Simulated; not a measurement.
**Be2As: a trial structure relaxed**

Aim: relax Be2As from this start, YCd2 type (P-3m1, No. 164), and see where it ends.

Method: DFT PBE, scalar-relativistic, plane waves, PAW.

## 1. The system as given

The structure is trigonal, space group P-3m1 (No. 164). Conventional cell: a = 3.832 Å, b = 3.832 Å, c = 2.748 Å, α = 90.00°, β = 90.00°, γ = 120.00°. Be (site symmetry 3m) has 5 Be at 2.22 to 2.75 Å and 6 As at 2.57 to 2.64 Å as nearest neighbours. As (site symmetry -3m) has 12 Be at 2.57 to 2.64 Å and 2 As at 2.75 Å as nearest neighbours.

Structure file:

```cif
data_structure
_symmetry_space_group_name_H-M 'P-3m1'
_symmetry_Int_Tables_number 164
_cell_length_a 3.8317
_cell_length_b 3.8317
_cell_length_c 2.7478
_cell_angle_alpha 90.000
_cell_angle_beta 90.000
_cell_angle_gamma 120.000
_cell_volume 34.94
loop_
_atom_site_label
_atom_site_type_symbol
_atom_site_symmetry_multiplicity
_atom_site_Wyckoff_symbol
_atom_site_fract_x
_atom_site_fract_y
_atom_site_fract_z
_atom_site_occupancy
Be1 Be 2 d 0.33333 0.66667 0.47830 1
As1 As 1 a 0.00000 0.00000 0.00000 1
```

## 2. A first look at the start

Input file input.yaml:

```yaml
crystal:
  lattice:
    - [3.8317138788, 0.0, 0.0]
    - [-1.9158569394, 3.3183615591, 0.0]
    - [0.0, 0.0, 2.74781351]
  atoms:
    - { symbol: Be, position: [0.3333333333, 0.6666666667, 0.4783] }
    - { symbol: Be, position: [0.6666666667, 0.3333333333, 0.5217] }
    - { symbol: As, position: [0.0, 0.0, 0.0] }
basis:
  ecutwfc: 420
kpoints:
  mp_grid: { grid: [6, 6, 6] }
hamiltonian:
  xc: pbe
scf:
  occupations: { method: gaussian, width: 0.1 }
  lower_state_search: "off"
output:
  forces: true
  stress: true
  eigenvalues: true
```

Started as:

```sh
$ dft run input.yaml --threads 1 --pin off --max-ram 2560MiB --backend cpu --events-out ev --progress --plain --runs-dir out
```

Log, shortened:

```text
[...]
SCF converged after 6 iterations
Free energy (F): -5039.447860 eV
[...]
E sigma→0 (E₀):  -5039.444903 eV
Entropy (-TS):   -0.005915 eV (-1.972 meV/atom)
Fermi energy:    10.878165 eV
[...]
--- Forces (eV/Å), atoms counted from 1 ---
  atom   1  Be     0.00000000    -0.00000000     0.02756030
  atom   2  Be     0.00000000     0.00000000    -0.02756030
  atom   3  As     0.00000000     0.00000000     0.00000000
[...]
--- Stress (GPa, compression-positive) ---
       -2.863303       0.000000       0.000000
       -0.000000      -2.863303       0.000000
        0.000000       0.000000      32.189792
  P = ⅓ Tr σ = 8.8211 GPa (88.211 kbar)
--- Band table (eV; the first three rows and the last of 34) ---
  k-point 0: bands = ["-25.3686", "-25.2949", "-25.2949", "-25.2745", "-25.2745", "-3.7881", "7.9866", "7.9866", "9.9767", "10.1526", "10.1526", "13.1630", "15.3360", "18.4269"]
[...]
```

It took 0.65 s on 1 thread of Intel Xeon 6975P-C (Granite Rapids), shared host; peak memory 0.32 GiB.

The probe gives pressure 8.8 GPa, largest force 0.03 eV/Å, gap on this mesh none (metal). Stress or forces are large, so a loose relaxation on a coarse mesh comes first.

## 3. A loose first relaxation

Edit input.yaml of step 2 so:

```diff
@@ -22 +22,6 @@
   eigenvalues: true
+relax:
+  adjacent_minimum: "off"
+  f_tol: 0.04
+  max_steps: 70
+  cell: { stress_tol: 0.4 }
```

Started as:

```sh
$ dft run input.yaml --threads 1 --pin off --max-ram 2560MiB --backend cpu --events-out ev --progress --plain --runs-dir out
```

Log:

```text
Warning: RAYON_NUM_THREADS=1 ignored (pool sized by the plan → 1); use --threads N
Engine: dft, x86_64-unknown-linux-gnu
Pseudopotentials: kind: paw
Pseudopotential: Be, paw, valence charge 2, recommended cutoff 420 eV (normal), Be.paw
Pseudopotential: As, paw, valence charge 15, recommended cutoff 420 eV (normal), As.paw
Functional definition: PBE
  parameter kappa = 0.804
  parameter beta = 0.06672455060314922
  exchange = pbe_x(kappa = kappa, mu = beta*pi^2/3)
  correlation = pbe_c(beta = beta)
Crystal: 3 atoms, lattice volume = 34.938 Å³
Basis set: ecut = 420 eV, 681 PW (Γ), exchange–correlation on 54×54×40 points (8 copies of the dense FFT grid, shifted against one another)
Bands: 14, of which v1, the nominal top of the filled ones, is band 10 counted from 1 (9 counted from 0)
Symmetry: 12 space group operations
Space group: P-3m1 (ITA 164), of the structure as read, at distance tolerance 3.3e-5 Å
k-points: 34 of 216
Non-local potential: Be, projectors of the file, l = 0: 2, l = 1: 2, l = 2: 1
Non-local potential: As, projectors of the file, l = 0: 2, l = 1: 2, l = 2: 3, l = 3: 1
PAW form: soft (Blöchl's): semilocal exchange-correlation on the pseudo side does not see the compensation charge
PAW one-centre angular grid: Be, 110 points (default); XC on 64 Gauss nodes
PAW one-centre angular grid: As, 590 points (default); XC on 64 Gauss nodes
Initial density: superposition of atomic densities (neutral atoms: chi_scale 0, normalization atom), corrected by the library's trained network
Initial wavefunctions: pseudopotential atomic-orbital guess
Functional: x = pbe(κ = 0.804, μ = 0.2195149727645171), c = pbe(β = 0.06672455060314922)
SCF iter   1: F=—  HF=-5039.450421 eV  |F-HF|=—  |Δ(HF+E_count)|=         —  Δρ=3.98e-3  dr2=8.44e-3  ethr=1.77e-3  ⟨swp⟩=5.0  Hψ=2568  notcnv=0
preconditioner: auto → none  [insulator: Δε(μ)=0.110 eV  Ē_g=9.929 eV  σ=0.100 eV  W_gap=0.56  n_scr=8 (ndim 8)  ℏωp=18.8 eV  f_vac=0.000  D(μ)=1.04/eV (n_scr^D=8)  ε∞_Penn≈4.6]
SCF iter   2: F=—  HF=-5039.448067 eV  |F-HF|=—  |Δ(HF+E_count)|=   2.35e-3  Δρ=1.54e-3  dr2=9.27e-4  ethr=4.44e-5  ⟨swp⟩=2.0  Hψ=973  notcnv=0
SCF iter   3: F=—  HF=-5039.447809 eV  |F-HF|=—  |Δ(HF+E_count)|=   2.58e-4  Δρ=7.21e-4  dr2=1.62e-4  ethr=4.88e-6  ⟨swp⟩=3.0  Hψ=784  notcnv=0
SCF iter   4: F=—  HF=-5039.447784 eV  |F-HF|=—  |Δ(HF+E_count)|=   2.48e-5  Δρ=1.73e-4  dr2=8.22e-6  ethr=8.52e-7  ⟨swp⟩=1.0  Hψ=461  notcnv=0
SCF iter   5: F=—  HF=-5039.447860 eV  |F-HF|=—  |Δ(HF+E_count)|=   7.61e-5  Δρ=2.46e-5  dr2=9.86e-8  ethr=4.32e-8  ⟨swp⟩=1.9  Hψ=531  notcnv=0
SCF iter   6: F=-5039.447860 eV  HF=-5039.447860 eV  |F-HF|=1.78e-9  |Δ(HF+E_count)|=   6.44e-8  Δρ=4.44e-6  dr2=2.31e-9  ethr=5.19e-10  ⟨swp⟩=3.2  Hψ=1889  notcnv=0
SCF 1 converged in 6 iterations: F = -5039.447860 eV  dr2 = 2.31e-9
relax step   1: F+E_penalty+E_count = -5039.44786036 eV  Δ(F+E_penalty+E_count) = +0.000e0 eV  max|allowed force component| = 2.756e-2 eV/Å  Δτ_max = 0.0000 Å  P = +8.821 GPa  Ω = 34.938 Å³  (6 SCF iters, dr2 threshold 1.00e-7 eV, accepted)
Crystal: 3 atoms, lattice volume = 36.190 Å³
Basis set: ecut = 420 eV, 705 PW (Γ), exchange–correlation on 54×54×40 points (8 copies of the dense FFT grid, shifted against one another)
Initial density: handed on by an earlier stage of this run
Initial wavefunctions: those handed on with the density
iter 1 solved again at ethr=4.98e-5 eV; its pass at ethr=3.10e-3 eV (dr2=9.47e-3 eV) is discarded
SCF iter   1: F=—  HF=-5039.772499 eV  |F-HF|=—  |Δ(HF+E_count)|=         —  Δρ=3.59e-3  dr2=9.37e-3  ethr=4.98e-5  ⟨swp⟩=1.6  Hψ=3270  notcnv=0
preconditioner: auto → none  [metal: Δε(μ)=0.085 eV  Ē_g=9.749 eV  σ=0.100 eV  W_gap=0.40  n_scr=8 (ndim 8)  ℏωp=18.5 eV  f_vac=0.000  D(μ)=0.80/eV (n_scr^D=6)]
SCF iter   2: F=—  HF=-5039.769828 eV  |F-HF|=—  |Δ(HF+E_count)|=   2.67e-3  Δρ=1.37e-3  dr2=8.32e-4  ethr=4.93e-5  ⟨swp⟩=2.0  Hψ=616  notcnv=0
SCF iter   3: F=—  HF=-5039.769601 eV  |F-HF|=—  |Δ(HF+E_count)|=   2.26e-4  Δρ=5.57e-4  dr2=1.05e-4  ethr=4.38e-6  ⟨swp⟩=2.2  Hψ=790  notcnv=0
SCF iter   4: F=—  HF=-5039.769634 eV  |F-HF|=—  |Δ(HF+E_count)|=   3.25e-5  Δρ=1.92e-4  dr2=1.06e-5  ethr=5.50e-7  ⟨swp⟩=1.7  Hψ=620  notcnv=0
SCF iter   5: F=-5039.769634 eV  HF=-5039.769634 eV  |F-HF|=7.06e-8  |Δ(HF+E_count)|=   4.47e-7  Δρ=3.59e-5  dr2=2.86e-7  ethr=1.58e-9  ⟨swp⟩=2.9  Hψ=1948  notcnv=0
SCF 2 converged in 5 iterations: F = -5039.769634 eV  dr2 = 2.86e-7
relax step   2: F+E_penalty+E_count = -5039.76963362 eV  Δ(F+E_penalty+E_count) = -3.218e-1 eV  max|allowed force component| = 1.823e-2 eV/Å  Δτ_max = 0.0013 Å  P = +3.743 GPa  Ω = 36.190 Å³  energy of the carried Pulay correction = -2.463e-4 eV  (5 SCF iters, dr2 threshold 3.00e-7 eV, accepted)
Crystal: 3 atoms, lattice volume = 36.548 Å³
Basis set: ecut = 420 eV, 695 PW (Γ), exchange–correlation on 54×54×40 points (8 copies of the dense FFT grid, shifted against one another)
iter 1 solved again at ethr=9.20e-6 eV; its pass at ethr=3.10e-3 eV (dr2=1.75e-3 eV) is discarded
SCF iter   1: F=—  HF=-5039.988033 eV  |F-HF|=—  |Δ(HF+E_count)|=         —  Δρ=1.99e-3  dr2=1.64e-3  ethr=9.20e-6  ⟨swp⟩=2.0  Hψ=3711  notcnv=0
preconditioner: auto → none  [metal: Δε(μ)=0.102 eV  Ē_g=9.752 eV  σ=0.100 eV  W_gap=0.43  n_scr=8 (ndim 8)  ℏωp=18.4 eV  f_vac=0.000  D(μ)=0.98/eV (n_scr^D=8)]
SCF iter   2: F=—  HF=-5039.987612 eV  |F-HF|=—  |Δ(HF+E_count)|=   4.21e-4  Δρ=7.12e-4  dr2=1.27e-4  ethr=8.63e-6  ⟨swp⟩=2.6  Hψ=747  notcnv=0
SCF iter   3: F=—  HF=-5039.987562 eV  |F-HF|=—  |Δ(HF+E_count)|=   5.02e-5  Δρ=3.52e-4  dr2=1.93e-5  ethr=6.70e-7  ⟨swp⟩=2.6  Hψ=820  notcnv=0
SCF iter   4: F=—  HF=-5039.987570 eV  |F-HF|=—  |Δ(HF+E_count)|=   8.06e-6  Δρ=7.30e-5  dr2=6.96e-7  ethr=1.02e-7  ⟨swp⟩=2.6  Hψ=766  notcnv=0
SCF iter   5: F=-5039.987570 eV  HF=-5039.987570 eV  |F-HF|=1.04e-9  |Δ(HF+E_count)|=   6.30e-7  Δρ=7.01e-6  dr2=8.58e-9  ethr=1.58e-9  ⟨swp⟩=5.8  Hψ=2431  notcnv=0
SCF 3 converged in 5 iterations: F = -5039.987570 eV  dr2 = 8.58e-9
relax step   3: F+E_penalty+E_count = -5039.98757041 eV  Δ(F+E_penalty+E_count) = -2.179e-1 eV  max|allowed force component| = 7.709e-3 eV/Å  Δτ_max = 0.0029 Å  P = +1.531 GPa  Ω = 36.548 Å³  energy of the carried Pulay correction = -3.018e-4 eV  (5 SCF iters, dr2 threshold 3.00e-7 eV, accepted)
[... from here on, the SCF cycles and remarks between the steps are left out ...]
relax step   4: F+E_penalty+E_count = -5040.05551823 eV  Δ(F+E_penalty+E_count) = -6.795e-2 eV  max|allowed force component| = 8.964e-3 eV/Å  Δτ_max = 0.0020 Å  P = +0.858 GPa  Ω = 36.708 Å³  energy of the carried Pulay correction = -3.225e-4 eV  (5 SCF iters, dr2 threshold 3.00e-7 eV, accepted)
relax step   5: F+E_penalty+E_count = -5040.08007384 eV  Δ(F+E_penalty+E_count) = -2.456e-2 eV  max|allowed force component| = 4.996e-3 eV/Å  Δτ_max = 0.0027 Å  P = +0.589 GPa  Ω = 36.839 Å³  energy of the carried Pulay correction = -3.373e-4 eV  (6 SCF iters, dr2 threshold 3.00e-7 eV, accepted)
relax step   6: F+E_penalty+E_count = -5040.08219540 eV  Δ(F+E_penalty+E_count) = -2.122e-3 eV  max|allowed force component| = 6.112e-3 eV/Å  Δτ_max = 0.0017 Å  P = -0.152 GPa  Ω = 37.118 Å³  energy of the carried Pulay correction = -3.812e-4 eV  (5 SCF iters, dr2 threshold 3.00e-7 eV, accepted)
relax step   7: F+E_penalty+E_count = -5040.08672311 eV  Δ(F+E_penalty+E_count) = -4.528e-3 eV  max|allowed force component| = 2.157e-3 eV/Å  Δτ_max = 0.0011 Å  P = +0.181 GPa  Ω = 37.003 Å³  energy of the carried Pulay correction = -3.655e-4 eV  (5 SCF iters, dr2 threshold 3.00e-7 eV, accepted)
relax step   8: F+E_penalty+E_count = -5040.08773475 eV  Δ(F+E_penalty+E_count) = -1.012e-3 eV  max|allowed force component| = 7.874e-5 eV/Å  Δτ_max = 0.0003 Å  P = +0.046 GPa  Ω = 37.053 Å³  energy of the carried Pulay correction = -3.732e-4 eV  (4 SCF iters, dr2 threshold 3.00e-7 eV, accepted)
relax step   9: F+E_penalty+E_count = -5040.09364361 eV  Δ(F+E_penalty+E_count) = -5.909e-3 eV  max|allowed force component| = 1.381e-4 eV/Å  Δτ_max = 0.0000 Å  P = +0.270 GPa  Ω = 37.053 Å³  stress off target by 6.77e-1 GPa  SCF on the basis re-selected at this cell (its energy is not comparable with the rows above)  (5 SCF iters)
relax step  10: F+E_penalty+E_count = -5040.09381628 eV  Δ(F+E_penalty+E_count) = -1.727e-4 eV  max|allowed force component| = 9.215e-4 eV/Å  Δτ_max = 0.0000 Å  P = +0.147 GPa  Ω = 37.108 Å³  energy of the carried Pulay correction = -1.000e-5 eV  (2 SCF iters, dr2 threshold 3.00e-7 eV, accepted)
iter 1 solved again at ethr=6.53e-8 eV; its pass at ethr=3.10e-3 eV (dr2=1.24e-5 eV) is discarded
SCF iter   1: F=—  HF=-5040.093803 eV  |F-HF|=—  |Δ(HF+E_count)|=         —  Δρ=3.82e-5  dr2=2.87e-7  ethr=6.53e-8  ⟨swp⟩=2.4  Hψ=3743  notcnv=0
SCF iter   2: F=—  HF=-5040.093824 eV  |F-HF|=—  |Δ(HF+E_count)|=   2.11e-5  Δρ=1.94e-5  dr2=7.35e-8  ethr=1.51e-9  ⟨swp⟩=2.1  Hψ=638  notcnv=0
SCF iter   3: F=—  HF=-5040.093824 eV  |F-HF|=—  |Δ(HF+E_count)|=   3.71e-8  Δρ=8.50e-6  dr2=1.46e-8  ethr=3.87e-10  ⟨swp⟩=2.5  Hψ=770  notcnv=0
SCF iter   4: F=-5040.093824 eV  HF=-5040.093824 eV  |F-HF|=9.09e-12  |Δ(HF+E_count)|=   8.87e-9  Δρ=4.10e-7  dr2=6.11e-11  ethr=1.01e-11  ⟨swp⟩=3.0  Hψ=1719  notcnv=0
SCF 11 converged in 4 iterations: F = -5040.093824 eV  dr2 = 6.11e-11
relax step  11: F+E_penalty+E_count = -5040.09382371 eV  Δ(F+E_penalty+E_count) = -7.423e-6 eV  max|allowed force component| = 8.730e-4 eV/Å  Δτ_max = 0.0000 Å  P = +0.147 GPa  Ω = 37.108 Å³  stress off target by 1.53e-1 GPa  SCF on the basis re-selected at this cell (its energy is not comparable with the rows above)  (4 SCF iters)
basis re-selected at this cell: Δ(F+E_penalty+E_count) = -7.423e-6 eV, ΔP = -0.000 GPa vs the last step (what re-selecting the basis moved, of the pressure what is left beyond the Pulay correction that the steps carried, after the strain that the cell walked since its last selection, with what the two solves' SCF thresholds leave and, on support functions, any second-order correction that the steps lacked; it is no measure of the basis error at this ecutwfc). This SCF's stress stands 1.53e-1 GPa from its target on what of the cell is left free (relax.cell.stress_tol is 4.00e-1 GPa) and its largest allowed force component is 8.73e-4 eV/Å (relax.f_tol is 4.00e-2 eV/Å): within both
SCF converged after 4 iterations
Free energy (F): -5040.093824 eV
Harris-Foulkes:  -5040.093824 eV  (|F-HF|=9.09e-12)
Internal energy: -5040.085415 eV  (E = F + TS)
E sigma→0 (E₀):  -5040.089619 eV
Entropy (-TS):   -0.008409 eV (-2.803 meV/atom)
Fermi energy:    10.086472 eV
--- Per-component energies (eV) ---
  E_band       = -222.413915
  E_kinetic    = 140.710394
  E_local      = -1834.556995  (includes V_loc(G=0)·N_el)
  E_nonlocal   = -660.415675
  E_hartree    = 1011.092746
  E_xc         = -117.463732
  E_vxc        = -119.243870  (∫ρ·V_xc dr)
  E_paw        = -1954.430242  (= ΣΔE_a)
  E_vpaw       = 228.906762  (= ΣTr[D̂ρ^β])
  E_aug_tail   = 0.000006  (compensation charges beyond the density's cutoff)
  E_ewald      = -1625.021917
  E_smearing   = -0.008409  (= −TS)
  E_closure    = 0.000000  (closes the sum)
  Σ components = -5040.093824   (vs F -5040.093824, Δ=0.00e0)
--- Forces (eV/Å), atoms counted from 1 ---
  atom   1  Be     0.00000000    -0.00000000    -0.00087295
  atom   2  Be    -0.00000000     0.00000000     0.00087295
  atom   3  As    -0.00000000    -0.00000000     0.00000000
  max |Σ_I F_I| component: 1.39e-17 eV/Å
--- Stress (GPa, compression-positive) ---
        0.153376      -0.000000       0.000000
       -0.000000       0.153376       0.000000
        0.000000       0.000000       0.134121
  P = ⅓ Tr σ = 0.1470 GPa (1.470 kbar)
--- Band table (eV; the first three rows and the last of 34) ---
  k-point 0: bands = ["-26.1948", "-26.1758", "-26.1758", "-26.1612", "-26.1612", "-3.9243", "8.2790", "8.8774", "8.8774", "9.9452", "10.4792", "10.4792", "14.3862", "16.6167"]
  k-point 1: bands = ["-26.1910", "-26.1770", "-26.1770", "-26.1611", "-26.1611", "-3.6091", "5.7780", "9.2218", "9.2218", "10.7403", "10.7403", "11.2208", "16.2906", "16.7476"]
  k-point 2: bands = ["-26.1836", "-26.1792", "-26.1792", "-26.1608", "-26.1608", "-2.7560", "2.9520", "10.1518", "10.1518", "11.3902", "11.3902", "12.2260", "16.0168", "16.1297"]
  k-point 33: bands = ["-26.1818", "-26.1818", "-26.1773", "-26.1584", "-26.1584", "0.0615", "3.8223", "5.4948", "5.4948", "6.9582", "6.9582", "15.7559", "17.4667", "17.4667"]
--- Relaxed structure (9 steps of the walk, 9 accepted, 2 SCFs on fresh bases) ---
  F+E_penalty+E_count = -5040.09382371 eV   max|allowed force component| = 8.730e-4 eV/Å   (the final SCF, on the basis selected at the relaxed cell)
  cell:  # Å, volume = 37.1078 Å³
    - [3.632601582450885, 4.2889647992843206e-33, 3.6796869684966294e-17]
    - [-1.8163007912254425, 3.1459252522300187, -1.8398434842483144e-17]
    - [2.6387913827566987e-17, 2.8059191448013918e-33, 3.2471234884485756]
  atoms:
    - { symbol: Be, position: [0.33333333333333326, 0.6666666666666665, 0.4818310032390299] }
    - { symbol: Be, position: [0.6666666666666665, 0.33333333333333326, 0.5181689967609702] }
    - { symbol: As, position: [-1.1334986364374594e-34, -1.1184518115070223e-35, 5.219819754133467e-20] }
```

Run time: 7.1 s. Hardware: 1 thread of Intel Xeon 6975P-C (Granite Rapids), shared host; peak memory 0.34 GiB.

Relaxation path:

| step | energy from step 1 (eV/cell) | largest force component (eV/Å) | pressure (GPa) | volume (Å³) |
| --- | --- | --- | --- | --- |
| 1 | 0.0000 | 0.0276 | 8.82 | 34.94 |
| 2 | -0.3218 | 0.0182 | 3.74 | 36.19 |
| 3 | -0.5397 | 0.0077 | 1.53 | 36.55 |
| 4 | -0.6077 | 0.0090 | 0.86 | 36.71 |
| 5 | -0.6322 | 0.0050 | 0.59 | 36.84 |
| 6 | -0.6343 | 0.0061 | -0.15 | 37.12 |
| 7 | -0.6389 | 0.0022 | 0.18 | 37.00 |
| 8 | -0.6399 | 0.0001 | 0.05 | 37.05 |
| 9 | -0.6458 | 0.0001 | 0.27 | 37.05 |
| 10 | -0.6460 | 0.0009 | 0.15 | 37.11 |
| 11 | -0.6460 | 0.0009 | 0.15 | 37.11 |

Step 1 is the start. Steps 9, 11 each repeat the geometry before them on a plane-wave basis chosen anew, so the energy can jump there without any move.

|  | before | after | change |
| --- | --- | --- | --- |
| a (Å) | 3.832 | 3.633 | -5.2 % |
| b (Å) | 3.832 | 3.633 | -5.2 % |
| c (Å) | 2.748 | 3.247 | +18.2 % |
| volume (Å³/atom) | 11.65 | 12.37 | +6.2 % |
| shortest distance (Å) | 2.215 | 2.101 | -5.2 % |
| space group (0.01 Å) | P-3m1 | P-3m1 | same |

The run keeps the 12 symmetry operations of the start, so it could not have lowered the symmetry.

(Continued in part 2 of 2.)
